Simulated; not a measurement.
# SnGeSe2: the cost of one run

Method: DFT PBE, scalar-relativistic, plane waves, PAW.

1 further run of the same task is left out (it didn't finish).

## Step 1: The structure to begin with

Symmetry: Amm2, No. 38, orthorhombic system. Conventional cell: a = 4.250 Å, b = 4.242 Å, c = 11.521 Å, α = 90.00°, β = 90.00°, γ = 90.00°. Around Sn (site symmetry mm2) lie 5 Se at 2.72 to 3.02 Å. Ge (site symmetry mm2) is surrounded by 5 Se at 2.72 to 3.02 Å. Around Se (site symmetry mm2) lie 1 Ge at 2.72 Å and 4 Sn at 3.02 Å. Se (site symmetry mm2) is surrounded by 1 Sn at 2.72 Å and 4 Ge at 3.02 Å.

Structure file:

```
Sn Ge Se
1.0
     4.25021    0.00000    0.00000
     0.00000    2.12117    5.76062
     0.00000   -2.12117    5.76062
Sn Ge Se
1 1 2
Direct
  0.50000 0.38000 0.38000
  0.00000 0.62000 0.62000
  0.00000 0.85600 0.85600
  0.50000 0.14400 0.14400
```

The start is an ordering of an alloy on its end members' structure types: elements ordered on the sites of the SnSe type, Ge/Sn on Sn (Amm2, No. 38).

## Step 2: Probe: one point on a coarse mesh

input.yaml

```yaml
crystal:
  lattice:
    - [4.250209, 0.0, 0.0]
    - [0.0, 2.12116735, 5.76061809]
    - [0.0, -2.12116735, 5.76061809]
  atoms:
    - { symbol: Sn, position: [0.5, 0.38, 0.38] }
    - { symbol: Ge, position: [0.0, 0.62, 0.62] }
    - { symbol: Se, position: [0.0, 0.85600001, 0.85600001] }
    - { symbol: Se, position: [0.5, 0.14399999, 0.14399999] }
basis:
  ecutwfc: 420
kpoints:
  mp_grid: { grid: [4, 4, 4] }
hamiltonian:
  xc: pbe
scf:
  occupations: { method: gaussian, width: 0.1 }
  lower_state_search: "off"
output:
  forces: true
  stress: true
  eigenvalues: true
```

Command:

```
dft run input.yaml --threads 1 --pin off --max-ram 2560MiB --backend cpu --events-out ev --progress --plain --runs-dir out
```

**Question.** How long does this run take on 1 thread of Intel Xeon Platinum 8488C (Sapphire Rapids), shared host, and how much memory does it need?

About 6.7 s, with a peak of 0.41 GiB.
